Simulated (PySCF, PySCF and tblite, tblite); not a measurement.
# C₅H₇NO: a scan of pseudorotation

How do energy and shieldings of C₅H₇NO (`N#C[C@H]1CCOC1`) change along pseudorotation?

Computed with tblite 0.8.0 (tight binding) and PySCF 2.14.0 (DFT, with response routines of our own); each step states its level. Atoms count from 0 throughout.

## (1) The starting structure

14 atoms, charge 0, multiplicity 1; geometry from: force field or distance geometry start.

Bonds of the start (Å): C1–C2 1.46, C2–C3 1.53, C2–C6 1.53, C2–H7 1.09, C3–C4 1.50, C3–H8 1.10, C3–H9 1.09, C4–H10 1.10, C4–H11 1.09, C4–O5 1.44, C6–H12 1.09, C6–H13 1.10, N0–C1 1.17, O5–C6 1.44.

## (2) GFN2-xTB relaxation, start minimum

The job: settings as JSON, then the geometry in Å.

```
{"job": {"xc": "GFN2-xTB", "basis": "xTB", "kind": "relax"}, "charge": 0, "multiplicity": 1}
N      2.790200    -0.827800    -0.609500
C      1.740100    -0.716300    -0.107600
C      0.450600    -0.588300     0.573300
C      0.031700     0.874300     0.695600
C     -0.620500     1.153300    -0.624600
O     -1.234200    -0.069900    -1.060600
C     -0.675000    -1.148100    -0.293000
H      0.497300    -1.083600     1.545400
H     -0.714700     0.955000     1.498800
H      0.845500     1.557100     0.935300
H      0.117100     1.443600    -1.387700
H     -1.380900     1.937900    -0.566500
H     -0.365900    -1.949600    -0.957400
H     -1.481900    -1.538000     0.336500
```

The run is started by

```
$ OMP_NUM_THREADS=1 python ens_run.py task.json out
```

The driver reads the study from task.json and runs its stages one after another.

The log of the run:

```text
step      E/eV     max force
  0    -577.35732    3.227
  1    -577.18664    9.832
  2    -577.43692    0.794
  3    -577.44353    0.315
  4    -577.44965    0.421
  5    -577.45334    0.366
  6    -577.45534    0.143
  7    -577.45640    0.106
  8    -577.45749    0.180
  9    -577.45826    0.147
 10    -577.45874    0.062
 11    -577.45910    0.061
 12    -577.45956    0.139
 13    -577.46012    0.162
 14    -577.46060    0.104
 15    -577.46091    0.043
 16    -577.46117    0.091
 17    -577.46148    0.125
 18    -577.46182    0.103
 19    -577.46212    0.042
 20    -577.46234    0.041
 21    -577.46256    0.084
 22    -577.46280    0.091
 23    -577.46305    0.054
 24    -577.46326    0.053
 25    -577.46345    0.054
 26    -577.46367    0.074
 27    -577.46396    0.069
 28    -577.46432    0.052
 29    -577.46478    0.093
 30    -577.46538    0.128
 31    -577.46617    0.159
 32    -577.46716    0.150
 33    -577.46822    0.080
 34    -577.46919    0.093
 35    -577.47001    0.120
 36    -577.47063    0.099
 37    -577.47092    0.065
 38    -577.47143    0.059
 39    -577.47180    0.053
 40    -577.47218    0.048
 41    -577.47248    0.041
 42    -577.47266    0.026
 43    -577.47276    0.030
 44    -577.47287    0.029
 45    -577.47305    0.040
 46    -577.47333    0.049
 47    -577.47370    0.058
 48    -577.47419    0.067
 49    -577.47494    0.082
 50    -577.47624    0.118
 51    -577.47843    0.177
 52    -577.48108    0.181
 53    -577.48187    0.215
 54    -577.48188    0.270
 55    -577.48513    0.094
 56    -577.48595    0.081
 57    -577.48782    0.095
 58    -577.48867    0.077
 59    -577.48947    0.093
 60    -577.49011    0.068
 61    -577.49066    0.067
 62    -577.49122    0.061
 63    -577.49157    0.110
 64    -577.49199    0.069
 65    -577.49242    0.061
 66    -577.49294    0.103
 67    -577.49327    0.096
 68    -577.49373    0.052
 69    -577.49440    0.065
 70    -577.49489    0.071
 71    -577.49533    0.054
 72    -577.49546    0.086
 73    -577.49580    0.033
 74    -577.49595    0.028
 75    -577.49617    0.025
 76    -577.49634    0.032
 77    -577.49648    0.031
 78    -577.49654    0.024
 79    -577.49658    0.018
 80    -577.49661    0.013
 81    -577.49665    0.015
 82    -577.49667    0.019
 83    -577.49669    0.007
 84    -577.49669    0.010
 85    -577.49670    0.005
 86    -577.49670    0.005
 87    -577.49670    0.004
 88    -577.49671    0.002
```

Relaxing gained 0.139 eV and moved the atoms by 0.47 Å on average (rms).

## (3) Relaxed scan, pseudorotation

The job: settings as JSON, then the geometry in Å.

```
{"job": {"xc": "GFN2-xTB", "basis": "xTB", "coordinate": [["phase", [2, 3, 4, 5, 6], 1]], "kind": "drive"}, "charge": 0, "multiplicity": 1}
N      2.819423    -1.149768    -0.094323
C      1.751013    -0.902743     0.228415
C      0.403217    -0.571469     0.611156
C      0.162117     0.955776     0.598305
C     -0.840024     1.131406    -0.552166
O     -1.564336    -0.076379    -0.605438
C     -0.623606    -1.103338    -0.426643
H      0.210697    -0.992926     1.601231
H     -0.277629     1.274913     1.542125
H      1.079096     1.517486     0.428627
H     -0.306524     1.296299    -1.500119
H     -1.550728     1.941229    -0.391143
H     -0.111106    -1.326797    -1.375091
H     -1.152287    -1.994162    -0.087103
```

The log of the run:

```text
point  coordinate     E/eV
  0   -162.000     -577.49561
  1   -144.100     -577.48923
  2   -126.100     -577.47993
  3   -108.100     -577.47127
  4    -90.000     -577.46485
  5    -72.000     -577.46178
  6    -54.000     -577.46353
  7    -35.900     -577.47052
  8    -17.900     -577.47981
  9     -0.000     -577.48496
 10     17.900     -577.48080
 11     35.900     -577.46964
 12     53.900     -577.45850
 13     72.000     -577.45276
 14     90.000     -577.45288
 15    108.000     -577.45738
 16    126.100     -577.46608
 17    144.100     -577.47732
 18    162.100     -577.48869
 19    180.000     -577.49586
```

The highest point is number 13, 1.0 kcal/mol above the first.

## (4) Shieldings, coordinate held at 0: revPBE/pcSseg-1

The job: settings as JSON, then the geometry in Å.

```
{"job": {"kind": "nmr", "xc": "revPBE", "basis": "pcSseg-1", "every": 2, "pop": false}, "charge": 0, "multiplicity": 1}
N      2.853969    -1.280524     0.227486
C      1.771627    -0.954070     0.395971
C      0.407825    -0.534370     0.591531
C      0.259894     0.994973     0.439156
C     -0.945162     1.117907    -0.501815
O     -0.876497    -0.013796    -1.338249
C     -0.522590    -1.098565    -0.519934
H      0.081037    -0.878266     1.576828
H      0.098373     1.495043     1.391201
H      1.149054     1.413123    -0.034278
H     -0.917032     2.004387    -1.134492
H     -1.883410     1.109852     0.074089
H     -0.035032    -1.848337    -1.146356
H     -1.416869    -1.541743    -0.057732
```

The log of the run:

```text
coarse grid: 11920 points
cycle   1  E = -324.3905562496  dE =  8.530e-01  |g| = 7.033e-01  |ddm| = 3.449e+00
cycle   2  E = -323.9542351698  dE =  4.363e-01  |g| = 1.596e+00  |ddm| = 2.461e+00
cycle   3  E = -324.4689626706  dE = -5.147e-01  |g| = 3.350e-01  |ddm| = 1.903e+00
cycle   4  E = -324.4905075963  dE = -2.154e-02  |g| = 1.483e-01  |ddm| = 3.121e-01
cycle   5  E = -324.4947644773  dE = -4.257e-03  |g| = 4.232e-02  |ddm| = 1.395e-01
cycle   6  E = -324.4951061610  dE = -3.417e-04  |g| = 1.325e-02  |ddm| = 4.070e-02
cycle   7  E = -324.4951429930  dE = -3.683e-05  |g| = 2.671e-03  |ddm| = 1.205e-02
cycle   8  E = -324.4951447266  dE = -1.734e-06  |g| = 5.345e-04  |ddm| = 3.167e-03
final grid: 115848 points
cycle   9  E = -324.5585637144  dE = -2.407e-05  |g| = 1.899e-02  |ddm| = 4.146e-02
cycle  10  E = -324.5583819665  dE =  1.817e-04  |g| = 3.693e-02  |ddm| = 3.669e-02
cycle  11  E = -324.5586295980  dE = -2.476e-04  |g| = 3.024e-03  |ddm| = 2.601e-02
cycle  12  E = -324.5586317145  dE = -2.116e-06  |g| = 4.915e-04  |ddm| = 3.576e-03
cycle  13  E = -324.5586317584  dE = -4.392e-08  |g| = 2.056e-04  |ddm| = 5.298e-04
cycle  14  E = -324.5586317641  dE = -5.765e-09  |g| = 1.348e-04  |ddm| = 2.134e-04
cycle  15  E = -324.5586317679  dE = -3.771e-09  |g| = 2.687e-05  |ddm| = 1.150e-04
cycle  16  E = -324.5586317681  dE = -1.698e-10  |g| = 3.818e-06  |ddm| = 2.743e-05
converged SCF energy = -324.5586317681

GIAO shielding tensors (ppm)
atom      isotropic    diamagn.    paramagn.     s11        s22        s33       span
  0 N      -22.144     341.303    -363.447   -183.911   -169.130    286.609    470.520
  1 C       60.383     259.318    -198.935    -59.993    -50.907    292.051    352.044
  2 C      153.668     250.706     -97.038    128.118    164.072    168.814     40.697
  3 C      144.245     247.656    -103.411    113.197    153.132    166.407     53.210
  4 C      107.311     246.155    -138.844     61.705     99.292    160.935     99.231
  5 O      246.912     395.168    -148.256    177.339    228.688    334.710    157.371
  6 C      103.221     243.980    -140.759     60.123     96.560    152.980     92.857
  7 H       28.979      29.885      -0.906     25.274     26.837     34.827      9.554
  8 H       29.471      29.941      -0.471     25.554     27.428     35.430      9.876
  9 H       29.589      30.560      -0.971     24.860     28.747     35.160     10.300
 10 H       27.291      28.712      -1.421     23.200     25.842     32.830      9.630
 11 H       28.139      29.509      -1.370     22.704     27.278     34.435     11.731
 12 H       27.183      29.096      -1.913     23.209     26.625     31.716      8.507
 13 H       27.686      29.181      -1.495     22.353     27.379     33.326     10.973
```

It took 21 s on 1 thread of INTEL XEON PLATINUM 8581C at 2.30GHz, shared host; peak memory 0.5 GiB.

This run: HOMO -6.25 eV, LUMO -0.42 eV; dipole 4.00 D.

## (5) Shieldings, coordinate held at 72: revPBE/pcSseg-1

The job: settings as JSON, then the geometry in Å.

```
{"job": {"kind": "nmr", "xc": "revPBE", "basis": "pcSseg-1", "every": 2, "pop": false}, "charge": 0, "multiplicity": 1}
N      2.793192    -0.828019    -0.508327
C      1.766607    -0.721155    -0.017774
C      0.471354    -0.573031     0.601664
C      0.053452     0.905933     0.656284
C     -0.695358     1.108819    -0.671710
O     -0.932233    -0.170779    -1.239643
C     -0.634008    -1.164284    -0.292471
H      0.498567    -1.042168     1.588300
H     -0.611712     1.067796     1.504691
H      0.908589     1.573494     0.748285
H     -0.105096     1.680257    -1.394264
H     -1.650113     1.624875    -0.513153
H     -0.325582    -2.062121    -0.832367
H     -1.517132    -1.396132     0.323494
```

The log of the run:

```text
coarse grid: 11920 points
cycle   1  E = -324.3884297005  dE =  8.495e-01  |g| = 7.090e-01  |ddm| = 3.419e+00
cycle   2  E = -323.9556628726  dE =  4.328e-01  |g| = 1.593e+00  |ddm| = 2.462e+00
cycle   3  E = -324.4673822389  dE = -5.117e-01  |g| = 3.415e-01  |ddm| = 1.905e+00
cycle   4  E = -324.4898268117  dE = -2.244e-02  |g| = 1.490e-01  |ddm| = 3.147e-01
cycle   5  E = -324.4941034228  dE = -4.277e-03  |g| = 4.166e-02  |ddm| = 1.393e-01
cycle   6  E = -324.4944335087  dE = -3.301e-04  |g| = 1.333e-02  |ddm| = 4.029e-02
cycle   7  E = -324.4944709078  dE = -3.740e-05  |g| = 2.496e-03  |ddm| = 1.206e-02
cycle   8  E = -324.4944724203  dE = -1.513e-06  |g| = 5.403e-04  |ddm| = 3.168e-03
final grid: 115848 points
cycle   9  E = -324.5578180608  dE = -2.319e-05  |g| = 1.970e-02  |ddm| = 3.969e-02
cycle  10  E = -324.5576235482  dE =  1.945e-04  |g| = 3.810e-02  |ddm| = 3.895e-02
cycle  11  E = -324.5578902073  dE = -2.667e-04  |g| = 3.144e-03  |ddm| = 2.738e-02
cycle  12  E = -324.5578924591  dE = -2.252e-06  |g| = 5.396e-04  |ddm| = 3.666e-03
cycle  13  E = -324.5578924971  dE = -3.800e-08  |g| = 3.381e-04  |ddm| = 5.747e-04
cycle  14  E = -324.5578925185  dE = -2.140e-08  |g| = 1.310e-04  |ddm| = 2.838e-04
cycle  15  E = -324.5578925221  dE = -3.647e-09  |g| = 2.382e-05  |ddm| = 1.306e-04
cycle  16  E = -324.5578925223  dE = -1.403e-10  |g| = 4.325e-06  |ddm| = 2.949e-05
converged SCF energy = -324.5578925223

GIAO shielding tensors (ppm)
atom      isotropic    diamagn.    paramagn.     s11        s22        s33       span
  0 N      -24.982     341.547    -366.529   -195.954   -167.421    288.429    484.383
  1 C       61.446     259.727    -198.281    -60.546    -46.785    291.667    352.213
  2 C      150.661     250.746    -100.086    133.722    156.378    161.882     28.160
  3 C      146.577     248.906    -102.330    116.651    153.494    169.585     52.933
  4 C      109.831     243.802    -133.970     63.974     98.246    167.274    103.300
  5 O      265.357     395.104    -129.746    173.459    250.966    371.646    198.187
  6 C      103.568     244.289    -140.721     63.461     99.665    147.579     84.118
  7 H       28.892      29.651      -0.758     24.316     27.394     34.968     10.651
  8 H       29.539      30.734      -1.196     24.634     27.712     36.271     11.637
  9 H       29.451      30.353      -0.902     25.975     27.470     34.909      8.934
 10 H       27.171      29.295      -2.123     22.899     25.787     32.828      9.928
 11 H       27.433      28.528      -1.095     22.791     26.458     33.049     10.258
 12 H       27.152      28.881      -1.729     23.439     26.017     31.998      8.560
 13 H       27.708      29.558      -1.850     22.544     26.558     34.021     11.476
```

It took 21 s on 1 thread of INTEL XEON PLATINUM 8581C at 2.30GHz, shared host; peak memory 0.6 GiB.

Key values: HOMO -6.01 eV, LUMO -0.44 eV; dipole 4.14 D.

## (6) Shieldings, coordinate held at 144.1: revPBE/pcSseg-1

The job: settings as JSON, then the geometry in Å.

```
{"job": {"kind": "nmr", "xc": "revPBE", "basis": "pcSseg-1", "every": 2, "pop": false}, "charge": 0, "multiplicity": 1}
N      2.757131    -0.757384    -0.527282
C      1.737140    -0.674135    -0.018379
C      0.443839    -0.549789     0.610112
C      0.023040     0.927115     0.682241
C     -0.678162     1.093589    -0.664023
O     -1.381605    -0.113783    -0.871832
C     -0.660626    -1.174800    -0.276923
H      0.490693    -1.023704     1.593514
H     -0.681821     1.072998     1.500957
H      0.867526     1.601825     0.803801
H      0.063303     1.244571    -1.462706
H     -1.402995     1.907541    -0.686654
H     -0.226453    -1.818247    -1.053841
H     -1.361152    -1.769251     0.318115
```

The log of the run:

```text
coarse grid: 11920 points
cycle   1  E = -324.3898979245  dE =  8.534e-01  |g| = 7.086e-01  |ddm| = 3.411e+00
cycle   2  E = -323.9700791424  dE =  4.198e-01  |g| = 1.579e+00  |ddm| = 2.428e+00
cycle   3  E = -324.4659998512  dE = -4.959e-01  |g| = 3.557e-01  |ddm| = 1.856e+00
cycle   4  E = -324.4911842813  dE = -2.518e-02  |g| = 1.399e-01  |ddm| = 3.187e-01
cycle   5  E = -324.4949281185  dE = -3.744e-03  |g| = 3.912e-02  |ddm| = 1.325e-01
cycle   6  E = -324.4952232882  dE = -2.952e-04  |g| = 1.239e-02  |ddm| = 3.903e-02
cycle   7  E = -324.4952553141  dE = -3.203e-05  |g| = 2.523e-03  |ddm| = 1.162e-02
cycle   8  E = -324.4952568618  dE = -1.548e-06  |g| = 4.805e-04  |ddm| = 3.025e-03
final grid: 115848 points
cycle   9  E = -324.5578490594  dE = -2.379e-05  |g| = 1.989e-02  |ddm| = 4.245e-02
cycle  10  E = -324.5576471290  dE =  2.019e-04  |g| = 3.875e-02  |ddm| = 4.048e-02
cycle  11  E = -324.5579219458  dE = -2.748e-04  |g| = 3.144e-03  |ddm| = 2.881e-02
cycle  12  E = -324.5579240022  dE = -2.056e-06  |g| = 9.689e-04  |ddm| = 3.531e-03
cycle  13  E = -324.5579241143  dE = -1.121e-07  |g| = 6.410e-04  |ddm| = 9.276e-04
cycle  14  E = -324.5579242028  dE = -8.852e-08  |g| = 8.701e-05  |ddm| = 4.934e-04
cycle  15  E = -324.5579242045  dE = -1.693e-09  |g| = 2.038e-05  |ddm| = 1.142e-04
cycle  16  E = -324.5579242046  dE = -1.044e-10  |g| = 4.500e-06  |ddm| = 2.844e-05
converged SCF energy = -324.5579242046

GIAO shielding tensors (ppm)
atom      isotropic    diamagn.    paramagn.     s11        s22        s33       span
  0 N      -25.586     341.530    -367.117   -194.467   -166.314    284.023    478.491
  1 C       60.825     260.230    -199.405    -61.827    -47.551    291.853    353.680
  2 C      152.372     251.455     -99.083    131.711    160.070    165.336     33.626
  3 C      144.871     248.144    -103.273    121.359    154.339    158.914     37.556
  4 C      108.536     245.744    -137.208     65.189     99.783    160.636     95.446
  5 O      267.205     394.909    -127.704    176.101    250.505    375.008    198.906
  6 C      104.160     243.618    -139.459     63.252     96.872    152.355     89.103
  7 H       28.813      29.749      -0.936     24.434     27.008     34.996     10.562
  8 H       29.737      30.408      -0.672     25.076     27.374     36.760     11.684
  9 H       29.657      30.283      -0.626     25.824     27.864     35.282      9.459
 10 H       27.534      30.136      -2.602     23.353     26.156     33.094      9.741
 11 H       27.394      28.639      -1.244     23.179     26.077     32.927      9.748
 12 H       27.267      29.097      -1.831     23.093     26.871     31.836      8.742
 13 H       27.282      29.063      -1.782     22.469     26.412     32.964     10.495
```

It took 21 s on 1 thread of INTEL XEON PLATINUM 8581C at 2.30GHz, shared host; peak memory 0.63 GiB.

In short: HOMO -6.02 eV, LUMO -0.47 eV; dipole 3.37 D.

## (7) Shieldings, coordinate held at 215.9: revPBE/pcSseg-1

The job: settings as JSON, then the geometry in Å.

```
{"job": {"kind": "nmr", "xc": "revPBE", "basis": "pcSseg-1", "every": 2, "pop": false}, "charge": 0, "multiplicity": 1}
N      2.829673    -1.344269     0.281988
C      1.748335    -1.006382     0.434111
C      0.390589    -0.564368     0.602397
C      0.246001     0.967761     0.468611
C     -0.966522     1.133289    -0.472191
O     -1.576193    -0.135763    -0.582752
C     -0.543121    -1.082183    -0.515909
H      0.024748    -0.905179     1.575511
H      0.067211     1.427426     1.438739
H      1.141679     1.412929     0.036582
H     -0.635895     1.476854    -1.462848
H     -1.717213     1.824768    -0.088491
H      0.006036    -1.133563    -1.468772
H     -0.982101    -2.055575    -0.297786
```

The log of the run:

```text
coarse grid: 11920 points
cycle   1  E = -324.3944942972  dE =  8.466e-01  |g| = 6.960e-01  |ddm| = 3.465e+00
cycle   2  E = -323.9986159271  dE =  3.959e-01  |g| = 1.543e+00  |ddm| = 2.498e+00
cycle   3  E = -324.4677950243  dE = -4.692e-01  |g| = 3.501e-01  |ddm| = 1.908e+00
cycle   4  E = -324.4922189764  dE = -2.442e-02  |g| = 1.379e-01  |ddm| = 3.122e-01
cycle   5  E = -324.4959098318  dE = -3.691e-03  |g| = 3.775e-02  |ddm| = 1.348e-01
cycle   6  E = -324.4961874715  dE = -2.776e-04  |g| = 1.181e-02  |ddm| = 3.923e-02
cycle   7  E = -324.4962163407  dE = -2.887e-05  |g| = 2.762e-03  |ddm| = 1.106e-02
cycle   8  E = -324.4962181981  dE = -1.857e-06  |g| = 4.446e-04  |ddm| = 3.005e-03
final grid: 115848 points
cycle   9  E = -324.5595169578  dE = -2.118e-05  |g| = 1.971e-02  |ddm| = 4.257e-02
cycle  10  E = -324.5593139700  dE =  2.030e-04  |g| = 3.881e-02  |ddm| = 4.308e-02
cycle  11  E = -324.5595884888  dE = -2.745e-04  |g| = 2.976e-03  |ddm| = 3.111e-02
cycle  12  E = -324.5595904813  dE = -1.993e-06  |g| = 5.400e-04  |ddm| = 3.516e-03
cycle  13  E = -324.5595905344  dE = -5.306e-08  |g| = 2.330e-04  |ddm| = 5.716e-04
cycle  14  E = -324.5595905416  dE = -7.210e-09  |g| = 1.530e-04  |ddm| = 2.437e-04
cycle  15  E = -324.5595905466  dE = -5.016e-09  |g| = 2.155e-05  |ddm| = 1.290e-04
cycle  16  E = -324.5595905467  dE = -1.065e-10  |g| = 4.733e-06  |ddm| = 2.495e-05
converged SCF energy = -324.5595905467

GIAO shielding tensors (ppm)
atom      isotropic    diamagn.    paramagn.     s11        s22        s33       span
  0 N      -26.566     341.118    -367.685   -187.447   -181.439    289.188    476.634
  1 C       63.637     259.138    -195.500    -54.058    -47.088    292.057    346.114
  2 C      152.890     250.379     -97.489    127.470    161.245    169.955     42.485
  3 C      146.082     249.079    -102.998    109.376    157.365    171.504     62.128
  4 C      108.812     245.104    -136.292     63.573     98.340    164.521    100.948
  5 O      246.905     394.962    -148.057    170.194    231.267    339.253    169.058
  6 C      103.913     245.115    -141.202     61.082     96.833    153.823     92.741
  7 H       29.034      29.744      -0.709     25.338     26.588     35.178      9.840
  8 H       29.381      30.278      -0.897     24.929     27.688     35.526     10.597
  9 H       29.654      30.906      -1.251     25.519     28.589     34.855      9.335
 10 H       27.686      29.316      -1.630     22.605     27.055     33.399     10.795
 11 H       27.393      28.678      -1.285     23.065     26.168     32.946      9.881
 12 H       28.029      29.931      -1.902     23.014     28.090     32.981      9.967
 13 H       27.270      28.764      -1.494     23.306     26.614     31.889      8.583
```

It took 20 s on 1 thread of INTEL XEON PLATINUM 8581C at 2.30GHz, shared host; peak memory 0.53 GiB.

Key values: HOMO -6.31 eV, LUMO -0.32 eV; dipole 3.01 D.

(Continued in part 2 of 3.)

Hardware for the timed runs behind this: one thread of Intel Xeon Platinum 8581C. The machines were shared with other jobs.
